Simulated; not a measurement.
ZrB:

```
Zr B
1.0
     0.00000    2.32500    2.32500
     2.32500    0.00000    2.32500
     2.32500    2.32500    0.00000
Zr B
1 1
Direct
  0.00000 0.00000 0.00000
  0.50000 0.50000 0.50000
```

| Item | Value |
| --- | --- |
| Program | unnamed code |
| Task | phonons |
| Functional | PBEsol |
| Potentials or basis | built-in PAW |
| Cutoff | 420 eV (not typed: the program's choice for these potentials) |
| k mesh | 8 × 8 × 8 |
| Occupations | fermi-dirac, width 0.05 eV |
| Spin | no spin polarisation |
| q mesh | 2 × 2 × 2 |
| Path | [["G", "X", "W", "K", "G", "L", "U", "W", "L", "K"], ["U", "X"]] |
| Points for each segment of the path | 8 |

**Question.** Is this structure dynamically stable at this level, and how far does the spectrum reach?

**Answer.** Yes, as far as this q mesh shows: no mode on the path is imaginary. The highest frequency is 628 cm⁻¹.

A q mesh this small can miss soft modes between its points.

Caveat: the q mesh is small, so phonon branches between its points and thermal values are rough.

Timing: the PBEsol phonon run behind this took 9.8 s on 2 threads of Intel Xeon Platinum 8488C (Sapphire Rapids), with a peak memory of 0.52 GiB. The host was shared, so the time is rough. The program was a development build.
